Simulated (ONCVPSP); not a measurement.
# Pseudopotential generation for chromium: ONCV, PBEsol

Task: generate the file, and judge it by its errors in other configurations, its logarithmic derivatives, its ghosts and its cutoff.

The numbers are computed with ONCVPSP 4.0.1 (PBEsol, scalar-relativistic, spin-unpolarised reference atom).

## (1) Settings

The settings as typed:

* element: chromium (Cr, Z = 24)
* type: optimised norm-conserving Vanderbilt (ONCV)
* frozen core: [Ar]
* valence charge: 6
* reference configuration: 3d5 4s0.5 4p0.5
* partial waves: 4s: rc 2.55 bohr, ncon 4, nbas 7, qcut 2.7 1/bohr, 2 projectors, debl 1.7 Ha; 4p: rc 3.00 bohr, ncon 4, nbas 8, qcut 2.8 1/bohr, 2 projectors, debl 2.9 Ha; 3d: rc 1.60 bohr, ncon 4, nbas 8, qcut 11.2 1/bohr, 3 projectors, debl 0.8 Ha
* local potential: polynomial inside 1.00 bohr (lpopt 5, dvloc0 0 Ha)
* core correction: Teter function, fcfact 5.75, rcfact 1.25

The nodes and maxima of the atom's own shells, from an earlier all-electron run, set the scale for the radii.

All-electron outer shells of the reference configuration (PBEsol, scalar-relativistic, ld1.x):

| shell | level (eV) | outermost node (bohr) | outermost maximum (bohr) |
| --- | --- | --- | --- |
| 3s | -74.50 | 0.36 | 0.78 |
| 3p | -46.07 | 0.33 | 0.80 |
| 4s | -4.51 | 1.12 | 2.71 |
| 3d | -3.64 | – | 0.84 |
| 4p | -1.37 | 1.25 | 3.85 |

## (2) Generation

Cr.dat reads:

```
# ATOM AND REFERENCE CONFIGURATION
# atsym  z   nc   nv     iexc    psfile
  Cr 24.00    5    3  -116133      upf
#
#   n    l    f
    1    0    2.00
    2    0    2.00
    2    1    6.00
    3    0    2.00
    3    1    6.00
    3    2    5.00
    4    0    0.50
    4    1    0.50
#
# PSEUDOPOTENTIAL AND OPTIMIZATION
# lmax
    2
#
#   l,   rc,      ep,       ncon, nbas, qcut
    0    2.55    0.00    4    7    2.70
    1    3.00    0.00    4    8    2.80
    2    1.60    0.00    4    8   11.20
#
# LOCAL POTENTIAL
# lloc, lpopt,  rc(5),   dvloc0
    4    5    1.00    0.00
#
# VANDERBILT-KLEINMAN-BYLANDER PROJECTORs
# l, nproj, debl
    0    2    1.70
    1    2    2.90
    2    3    0.80
#
# MODEL CORE CHARGE
# icmod, fcfact, rcfact
    3    5.75    1.25
#
# LOG DERIVATIVE ANALYSIS
# epsh1, epsh2, depsh
   -2.00    5.00    0.02
#
# OUTPUT GRID
# rlmax, drl
    6.00    0.01
#
# TEST CONFIGURATIONS
# ncnf
    4
# nvcnf
#   n    l    f
    3
    3    2    5.00
    4    0    1.00
    4    1    0.00
#
    3
    3    2    5.00
    4    0    0.00
    4    1    0.00
#
    3
    3    2    4.00
    4    0    0.00
    4    1    0.00
#
    3
    3    2    5.00
    4    0    0.00
    4    1    1.00
#
```

Started as:

```bash
oncvpsp.x < Cr.dat > Cr.out
```

What the program wrote to Cr.out (without the consistency checks and plot data):

```text
ONCVPSP  (Optimized Norm-Conservinng Vanderbilt PSeudopotential)
scalar-relativistic version 4.0.1

#   n    l    f        energy (Ha)
    1    0    2.00    -2.1590511E+02
    2    0    2.00    -2.4511753E+01
    2    1    6.00    -2.0614661E+01
    3    0    2.00    -2.7377094E+00
    3    1    6.00    -1.6931002E+00
    3    2    5.00    -1.3359212E-01
    4    0    0.50    -1.6592951E-01
    4    1    0.50    -5.0297689E-02

Reference configufation results
  iterations    35
  all-electron total energy (Ha)   -1.04939590D+03

Begin loop to  construct optimized pseudo wave functions
and semi-local pseudopoentials for all angular momenta

   Wellstate for l =  0  n =  6
     eigenvalue =   1.5341
     asymptotic potential =   2.0341
     half-point radius =  4.9499

Calculating optimized projector #   1

 for l=   0

    Fraction of norm inside rc  0.292187
    Optimizing pswf for qcut=   2.70 a_B^-1,  ecut=   3.65 Ha
    Residual kinetic energy error=  4.79D-04 Ha

    Energy error per electron        Cutoff
         Ha          eV             Ha
         0.01000     0.27211        1.84
         0.00100     0.02721        3.25
         0.00010     0.00272        7.90
         0.00001     0.00027       16.66

Calculating optimized projector #   2

 for l=   0

    Fraction of norm inside rc  0.149283
    Optimizing pswf for qcut=   2.70 a_B^-1,  ecut=   3.65 Ha
    Residual kinetic energy error=  1.99D-02 Ha

    Energy error per electron        Cutoff
         Ha          eV             Ha
         0.01000     0.27211        3.92
         0.00100     0.02721        7.83
         0.00010     0.00272       16.42
         0.00001     0.00027       20.14

   Wellstate for l =  1  n =  7
     eigenvalue =   2.8497
     asymptotic potential =   3.3497
     half-point radius =  5.1083

Calculating optimized projector #   1

 for l=   1

    Fraction of norm inside rc  0.165848
    Optimizing pswf for qcut=   2.80 a_B^-1,  ecut=   3.92 Ha
    Residual kinetic energy error=  2.51D-05 Ha

    Energy error per electron        Cutoff
         Ha          eV             Ha
         0.01000     0.27211        0.47
         0.00100     0.02721        1.00
         0.00010     0.00272        3.12
         0.00001     0.00027        6.38

Calculating optimized projector #   2

 for l=   1

    Fraction of norm inside rc  0.211455
    Optimizing pswf for qcut=   2.80 a_B^-1,  ecut=   3.92 Ha
    Residual kinetic energy error=  6.46D-02 Ha

    Energy error per electron        Cutoff
         Ha          eV             Ha
         0.01000     0.27211        8.36
         0.00100     0.02721       25.99
         0.00010     0.00272       30.50
         0.00001     0.00027       38.26

   Wellstate for l =  2  n =  4
     eigenvalue =   0.6664
     asymptotic potential =   1.1664
     half-point radius =  3.8321

   Wellstate for l =  2  n =  5
     eigenvalue =   1.4664
     asymptotic potential =   1.9664
     half-point radius =  4.3403

Calculating optimized projector #   1

 for l=   2

    Fraction of norm inside rc  0.663990
    Optimizing pswf for qcut=  11.19 a_B^-1,  ecut=  62.65 Ha
    Residual kinetic energy error=  1.90D-06 Ha

    Energy error per electron        Cutoff
         Ha          eV             Ha
         0.01000     0.27211       34.00
         0.00100     0.02721       41.76
         0.00010     0.00272       48.12
         0.00001     0.00027       53.77

Calculating optimized projector #   2

 for l=   2

    Fraction of norm inside rc  0.143560
    Optimizing pswf for qcut=  11.19 a_B^-1,  ecut=  62.65 Ha
    Residual kinetic energy error=  5.85D-08 Ha

    Energy error per electron        Cutoff
         Ha          eV             Ha
         0.01000     0.27211       32.41
         0.00100     0.02721       41.11
         0.00010     0.00272       48.09
         0.00001     0.00027       53.67

Calculating optimized projector #   3

 for l=   2

    Fraction of norm inside rc  0.087220
    Optimizing pswf for qcut=  11.19 a_B^-1,  ecut=  62.65 Ha
    Residual kinetic energy error=  1.78D-07 Ha

    Energy error per electron        Cutoff
         Ha          eV             Ha
         0.01000     0.27211       33.15
         0.00100     0.02721       42.26
         0.00010     0.00272       49.64
         0.00001     0.00027       55.55

Construct Vanderbilt / Kleinmman-Bylander projectors

B matrix Hermiticity error, ll=   0
   1   2   -5.3547E-05

  Orthonormal projector coefficients  6.6428E+00  5.2723E-01

B matrix Hermiticity error, ll=   1
   1   2    2.8079E-05

  Orthonormal projector coefficients  5.2241E+00  5.1926E-01

B matrix Hermiticity error, ll=   2
   1   2    6.6146E-05
   1   3   -1.0434E-04
   2   3    3.3566E-05

  Orthonormal projector coefficients -8.2015E+00 -3.6795E+00 -7.4270E-01

Model core correction analysis
  based on d2Exc/dn_idn_j

d2excae - all-electron derivatives

   -2.199347D-02   -1.086786D-02   -5.154198D-03
   -1.086094D-02   -3.616797D-02   -2.756200D-02
   -5.146239D-03   -2.754057D-02   -3.570213D-02

d2excps - pseudofunction derivatives with no core correction

   -4.494542D-02   -1.210029D-02   -5.411270D-03
   -1.209149D-02   -3.709201D-02   -2.781393D-02
   -5.403071D-03   -2.779533D-02   -3.576058D-02

rms 2nd derivative error    7.680732E-03

rmatch, rhocmatch    1.5395    0.8586

Teter function model core charge with specified parameters

d2excps - pseudofunction derivatives with core correction

   -3.402941D-02   -1.126602D-02   -5.254487D-03
   -1.125915D-02   -3.665267D-02   -2.773767D-02
   -5.246441D-03   -2.771609D-02   -3.575060D-02

rms 2nd derivative error    4.020779E-03

Pseudoatom total energy   -9.776317

Diagnostic tests using Vanderbilt-Kleinman-Bylander pseudopotentials
  1 or more projectors used as specified by nproj input data

   l    rcore       rmatch      e in        delta e   norm test  slope test

   0   2.5597821   2.6375026  -0.1659295  -0.0000003   1.0000129   0.9999940
   0   2.5597821   2.6375026   1.5340705   0.0000042   1.0001289   1.0001289

   1   3.0084893   3.0998336  -0.0502977   0.0000001   1.0000028   1.0000011
   1   3.0084893   3.0998336   2.8497023   0.0000217   1.0000368   1.0000368

   2   1.6053159   1.6540567  -0.1335921  -0.0000027   1.0000713   1.0000663
   2   1.6053159   1.6540567   0.6664079  -0.0000006   1.0001673   1.0001673
   2   1.6053159   1.6540567   1.4664079   0.0000143   1.0001961   1.0001961

 Testing for bound ghosts
   n   l    E NL Schr. Eq   E Basis Diag.   E Cutoff

       0                       -3.303550     28.44  WARNING - GHOST(-)
   1   0       -0.165930       -0.161279     28.44

   2   1       -0.050298       -0.039503     33.17

   3   2       -0.133595       -0.126600    171.90

 Testing for highly-localized positive-energy ghosts
       l    <radius>/rc     E Basis Diag.   E Cutoff

       1        0.382783        2.062623     33.17  WARNING - GHOST(+)

Test configuration 0

   n   l     f        eae           eps        diff
   1   0  2.0000 -215.90510502
   2   0  2.0000  -24.51175253
   2   1  6.0000  -20.61466068
   3   0  2.0000   -2.73770940
   3   1  6.0000   -1.69310021
   3   2  5.0000   -0.13359212   -0.13359481   -2.70D-06
   4   0  0.5000   -0.16592951   -0.16592979   -2.76D-07
   4   1  0.5000   -0.05029769   -0.05029757    1.21D-07

    Total energies and differences
      AE_ref= -1.04939590D+03  AE_tst= -1.04939590D+03  dif=  0.00D+00
      PS_ref= -9.77631657D+00  PS_tst= -9.77631657D+00  dif= -7.11D-15
      PSP excitation error=  7.11D-15

Test configuration 1

   n   l     f        eae           eps        diff
   1   0  2.0000 -215.87840031
   2   0  2.0000  -24.48745793
   2   1  6.0000  -20.59018604
   3   0  2.0000   -2.71104803
   3   1  6.0000   -1.66611275
   3   2  5.0000   -0.10763331   -0.10787245   -2.39D-04
   4   0  1.0000   -0.14758633   -0.14742243    1.64D-04

    Total energies and differences
      AE_ref= -1.04939590D+03  AE_tst= -1.04945291D+03  dif= -5.70D-02
      PS_ref= -9.77631657D+00  PS_tst= -9.83331299D+00  dif= -5.70D-02
      PSP excitation error= -1.79D-05

Test configuration 2

   n   l     f        eae           eps        diff
   1   0  2.0000 -216.13529361
   2   0  2.0000  -24.73424801
   2   1  6.0000  -20.83786298
   3   0  2.0000   -2.96636522
   3   1  6.0000   -1.92297685
   3   2  5.0000   -0.36175879   -0.36011174    1.65D-03

    Total energies and differences
      AE_ref= -1.04939590D+03  AE_tst= -1.04920031D+03  dif=  1.96D-01
      PS_ref= -9.77631657D+00  PS_tst= -9.58044037D+00  dif=  1.96D-01
      PSP excitation error= -2.88D-04

Test configuration 3

psatom: WARNING lschvkbb convergence error n,l,iter=   2   1   5
ea(ii),et,emin,emax -5.952985E-02 -6.548284E-02 -6.548284E-02 -6.548284E-02
run_config: WARNING for fully non-local PS atom, stg. 1
 WARNING no output for configuration 4

Test configuration 4

   n   l     f        eae           eps        diff
   1   0  2.0000 -215.92988599
   2   0  2.0000  -24.53416782
   2   1  6.0000  -20.63724636
   3   0  2.0000   -2.76249005
   3   1  6.0000   -1.71817432
   3   2  5.0000   -0.15745019   -0.15713302    3.17D-04
   4   1  1.0000   -0.06342742   -0.06347651   -4.91D-05

    Total energies and differences
      AE_ref= -1.04939590D+03  AE_tst= -1.04933739D+03  dif=  5.85D-02
      PS_ref= -9.77631657D+00  PS_tst= -9.71779082D+00  dif=  5.85D-02
      PSP excitation error= -1.29D-05
```

Wall time 4.7 s (1 thread, shared host).

Partial waves on a coarse radial grid (AE all-electron, PS pseudo):

```csv
r (bohr),4p AE,4p PS,4s AE,4s PS
0.150,0.0929,0.0017,0.1256,0.0071
0.300,0.0176,0.0066,0.0708,0.0173
0.450,-0.0918,0.0148,-0.1301,0.0330
0.600,-0.1518,0.0261,-0.2414,0.0555
0.750,-0.1581,0.0408,-0.2402,0.0849
0.900,-0.1279,0.0590,-0.1653,0.1210
1.050,-0.0776,0.0806,-0.0556,0.1635
1.200,-0.0188,0.1055,0.0629,0.2120
1.350,0.0417,0.1331,0.1757,0.2658
1.500,0.1000,0.1628,0.2757,0.3232
1.650,0.1542,0.1939,0.3603,0.3813
1.800,0.2035,0.2260,0.4292,0.4364
1.950,0.2476,0.2585,0.4835,0.4851
2.100,0.2866,0.2906,0.5246,0.5246
2.250,0.3207,0.3215,0.5541,0.5540
2.400,0.3502,0.3500,0.5736,0.5736
2.550,0.3755,0.3753,0.5848,0.5848
2.700,0.3969,0.3968,0.5888,0.5888
2.850,0.4147,0.4147,0.5869,0.5869
3.000,0.4292,0.4292,0.5801,0.5801
3.150,0.4407,0.4406,0.5693,0.5693
3.300,0.4494,0.4494,0.5553,0.5553
3.450,0.4556,0.4556,0.5389,0.5389
3.600,0.4596,0.4596,0.5206,0.5206
3.750,0.4615,0.4615,0.5008,0.5008
3.900,0.4616,0.4616,0.4801,0.4801
```

Densities times 4π (e/bohr³); a dash where the program caps the true core:

```csv
r (bohr),pseudo valence,true core,model core
0.150,0.1506,–,4.843
0.450,4.794,–,4.149
0.750,6.587,17.95,3.032
1.050,3.078,6.724,1.87
1.350,1.325,1.955,0.9558
1.650,0.668,0.5293,0.3926
1.950,0.3668,0.1416,0.1226
2.250,0.2171,0.03828,0.02598
2.550,0.1363,0.01051,0.00273
2.850,0.08938,0.00293,9.469e-06
3.150,0.06045,0.0008304,0.0001005
3.450,0.04181,0.0002382,5.243e-05
3.750,0.02943,6.913e-05,2.105e-06
```

## (3) Transferability, from the output's test configurations

1 test gave no usable energy difference (3d4 4s0 4p0).

Energies count from the reference configuration 3d5 4s0.5 4p0.5; the error is all-electron less pseudo.

| valence configuration | charge | ΔE all-electron (eV) | error AE − PS (meV) |
| --- | --- | --- | --- |
| 3d5 4s1 4p0 | 0 | -1.551 | -0.5 |
| 3d5 4s0 4p0 | +1 | 5.322 | -7.8 |
| 3d5 4s0 4p1 | 0 | 1.592 | -0.4 |

## (4) Scattering by logarithmic derivatives

Taken from the files of the generation run. The phase is arctan(r·R′/R) of the radial function R, unwrapped, with energies in Ha. A pole is an energy at which the radial function vanishes at the test radius. The pseudo phase is shifted by a multiple of π to meet the all-electron one at the reference energy. Levels narrower than the energy grid can be missing from the poles. The last column is the largest difference on the grid between −0.5 and +0.5 Ha.

| channel | radius (bohr) | reference (Ha) | poles AE | poles PS | window around the reference with phases within 0.05 rad (Ha) | largest difference near zero (rad) |
| --- | --- | --- | --- | --- | --- | --- |
| s | 2.59 | -0.17 | 1.00 | 1.00, 4.19 | below 2.4 | 0.001 |
| p | 3.04 | -0.05 | -1.68, 0.84, 3.78 | 0.81, 2.05, 3.78 | -1.7 to 1.3 | 0.005 |
| d | 1.62 | -0.13 | 0.53 | 0.53 | the whole range | 0.000 |

Phases (rad) along the scan:

```csv
E (Ha),p AE,p PS,d AE,d PS
-1.98,1.357,-1.780,1.105,1.105
-1.62,-1.785,-1.810,1.016,1.016
-1.26,-1.851,-1.857,0.862,0.862
-0.90,-1.934,-1.939,0.536,0.536
-0.54,-2.128,-2.133,-0.211,-0.211
-0.18,-2.919,-2.921,-1.013,-1.013
0.18,-4.257,-4.260,-1.385,-1.385
0.54,-4.591,-4.598,-1.574,-1.574
0.90,-4.730,-4.746,-1.706,-1.706
1.26,-4.848,-4.887,-1.827,-1.827
1.62,-5.060,-5.261,-1.970,-1.970
1.98,-6.203,-7.545,-2.181,-2.181
2.34,-7.473,-10.563,-2.554,-2.554
2.70,-7.683,-10.824,-3.179,-3.179
3.06,-7.766,-10.907,-3.780,-3.780
3.42,-7.816,-10.957,-4.120,-4.121
3.78,-7.854,-10.995,-4.304,-4.305
4.14,-7.891,-11.034,-4.416,-4.416
4.50,-7.934,-11.084,-4.490,-4.490
4.86,-7.999,-11.179,-4.544,-4.545
```

## (5) Convergence and ghost test

Read off the output, the cutoffs (Ha) at which the residual kinetic energy of the hardest occupied pseudo-wave falls to 1 and 0.1 mHa per electron: 42 Ha and 48 Ha.

The program's own ghost test: GHOST(-) flagged for s at -89.9 eV; GHOST(+) flagged for p at 56.1 eV.

Cutoff (Ha) at which the first wave of each channel reaches a given error (Ha per electron):

```csv
error,s,p,d
1.0e-02,1.8,0.5,34.0
3.2e-03,2.5,0.7,38.1
1.0e-03,3.2,1.0,41.8
3.2e-04,4.2,2.3,45.2
1.0e-04,7.9,3.1,48.1
3.2e-05,14.6,3.9,51.0
1.0e-05,16.7,6.4,53.8
```

## (6) What came out

| quantity | value |
| --- | --- |
| cutoffs for 1 and 0.1 mHa per electron, occupied waves | 42 Ha and 48 Ha |
| bound ghosts | s at -89.89 eV |
| GHOST(+) flags | p at 56 eV |
| largest test error (AE − PS) | -7.8 meV, for 3d5 4s0 4p0 (1 test unsolved) |
| largest phase difference near zero energy, channels read | 0.005 rad |
| rms error of d²Exc/dn², without and with the model core | 7.68 and 4.02 mHa |

What this shows: It has a bound ghost (s), a state that the atom doesn't have, and that rules the file out. The worst unpolarised test, 3d5 4s0 4p0, is off by 7.8 meV on 5.3 eV; by total energies transferability rates as good where solved. Atomic tests can pass in spite of a ghost, since they solve only for the levels asked. Of the tests 1 gave no usable energy difference, which is a warning in itself. By its cutoff, 42 Ha for the looser tolerance, it is hard. At the looser tolerance the 3d wave is the slowest; 4s needs 3 Ha. Near zero energy the phases of the channels with partial waves agree within 0.005 rad. The program also flags highly localised states, GHOST(+) (p). These are tests on the free atom; a crystal test is still owed.
